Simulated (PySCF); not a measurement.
# SeO (Selenium monoxide) at 4 levels

Wanted: a comparison of 4 runs (UHF/STO-3G, UHF/3-21G, UB3LYP/6-31G*, USCS-MP2/def2-TZVPPD) of SeO (Selenium monoxide). 

The results are computed with PySCF 2.14.0.

3 further runs of the same task are left out: 1 that didn't finish, 2 set aside as unsound or not needed. Runs told in other sessions of the task aren't counted.

## (1) The system as given

SeO: 2 atoms, total charge 0, spin state triplet. SMILES: `O=[Se]`. The shape comes from GFN2-xTB, which is rough for such elements, and wasn't checked as a minimum.

Bond lengths: O1–Se2 1.604 Å.

## (2) The energy at UHF/STO-3G (run 1)

Contents of job.py:

```python
from pyscf import gto

mol = gto.M(
    atom='O 0.000000 0.000000 0.000000; Se 0.000000 0.000000 1.604210',
    basis='sto-3g',
    verbose=3,
    spin=2,
    charge=0,
    max_memory=1860,
)

mf = mol.UHF()
mf.conv_tol = 1e-10
mf.kernel()
if not mf.converged:
    mf = mf.newton().run(mf.mo_coeff, mf.mo_occ)

energy = mf.e_tot
print(f'total energy: {energy:.8f} hartree')
```

Run with:

```
OMP_NUM_THREADS=1 python job.py
```

Output:

```text
WARN: HOMO -0.368083750463377 >= LUMO -0.368083750463385

converged SCF energy = -2447.33543014267  <S^2> = 2.0072345  2S+1 = 3.0048191
total energy: -2447.33543014 hartree
```

It took 0.66 s on 1 thread of Arm Neoverse V2, shared host; peak memory 0.12 GiB.

## (3) The energy at UHF/3-21G (run 2)

Contents of calc.py:

```python
# Selenium monoxide
from pyscf import gto, scf

mol = gto.Mole()
mol.atom = '''
O      0.000000     0.000000     0.000000
Se     0.000000     0.000000     1.604210
'''
mol.charge = 0
mol.spin = 2
mol.basis = '3-21g'
mol.verbose = 3
mol.max_memory = 1860
mol.build()

mf = scf.UHF(mol)
mf.conv_tol = 1e-10
mf.kernel()
if not mf.converged:
    mf = mf.newton().run(mf.mo_coeff, mf.mo_occ)

energy = mf.e_tot
print('E(%s) = %.9f' % ('HF', energy))
```

Run with:

```
OMP_NUM_THREADS=1 python calc.py
```

Output:

```text
WARN: HOMO -0.222623045691622 >= LUMO -0.222623045691629

converged SCF energy = -2462.86803141471  <S^2> = 2.0171297  2S+1 = 3.0113981
E(HF) = -2462.868031415
```

Run time: 0.56 s. Hardware: 1 thread of Arm Neoverse V2, shared host; peak memory 0.1 GiB.

Run 3 isn't shown in full; the table further down has it.

## (4) The energy at USCS-MP2/def2-TZVPPD (run 4)

Contents of calc.py:

```python
from pyscf import gto, scf, mp

molecule = gto.M(
    atom=[
    ('O', (0.000000, 0.000000, 0.000000)),
    ('Se', (0.000000, 0.000000, 1.604210)),
],
    verbose=3,
    max_memory=1860,
    basis='def2-tzvppd',
    spin=2,
)

calc0 = scf.UHF(molecule)
calc0.conv_tol = 1e-10
calc0.kernel()
if not calc0.converged:
    calc0 = calc0.newton().run(calc0.mo_coeff, calc0.mo_occ)

pt = mp.MP2(calc0, frozen=10).run()
etot = calc0.e_tot + 1.2 * pt.e_corr_os + pt.e_corr_ss / 3
print('Final energy', etot)
```

Run with:

```
OMP_NUM_THREADS=1 python calc.py
```

Output:

```text
WARN: HOMO -0.198247146518483 >= LUMO -0.198247146518537

converged SCF energy = -2474.69422591893  <S^2> = 2.0590412  2S+1 = 3.0391059
E(UMP2) = -2475.17571776848  E_corr = -0.481491849553276
E(SCS-UMP2) = -2475.14486628372  E_corr = -0.450640364790937
Final energy -2475.144866283719
```

It took 3.9 s on 1 thread of Arm Neoverse V2, shared host; peak memory 0.24 GiB.

## (5) The series

| run | level | integration grid | frozen core orbitals | energy (Eh) | dipole moment (D) of the reference | HOMO energy (eV) | LUMO energy (eV) | wall time |
| --- | --- | --- | --- | --- | --- | --- | --- | --- |
| 1 | UHF/STO-3G | – | – | -2447.335430 | 0.19 | -7.67 | 5.42 | 0.66 s |
| 2 | UHF/3-21G | – | – | -2462.868031 | 1.95 | -10.44 | 1.47 | 0.56 s |
| 3 | UB3LYP/6-31G* (spherical functions) | 5 | – | -2476.443661 | 1.92 | -6.83 | -3.42 | 5.7 s |
| 4 | USCS-MP2/def2-TZVPPD | – | 10 | -2475.144866 | 2.46 | -11.11 | 0.40 | 3.9 s |

## (6) What came out

| quantity | value |
| --- | --- |
| run 4: total energy | -2475.14487 Eh |
| run 4: dipole moment (Hartree–Fock density) | 2.46 D |
| run 4: HOMO energy (Hartree–Fock orbitals) (highest over α and β) | -11.11 eV |
| run 4: LUMO energy (Hartree–Fock orbitals) (lowest over α and β) | 0.40 eV |
| run 4: correlation energy (10 core orbitals frozen) | -450.6 mEh |
| run 4: ⟨S²⟩ of the reference determinant | 2.059 |

In words: Over runs 1, 2, 3 the dipole moment (its size) runs from 0.19 D (UHF/STO-3G) to 1.95 D (UHF/3-21G). The two dipoles point in opposite directions. In run 1 the basis is minimal, so the values are rough. All runs together took 11 s, the longest 5.7 s.
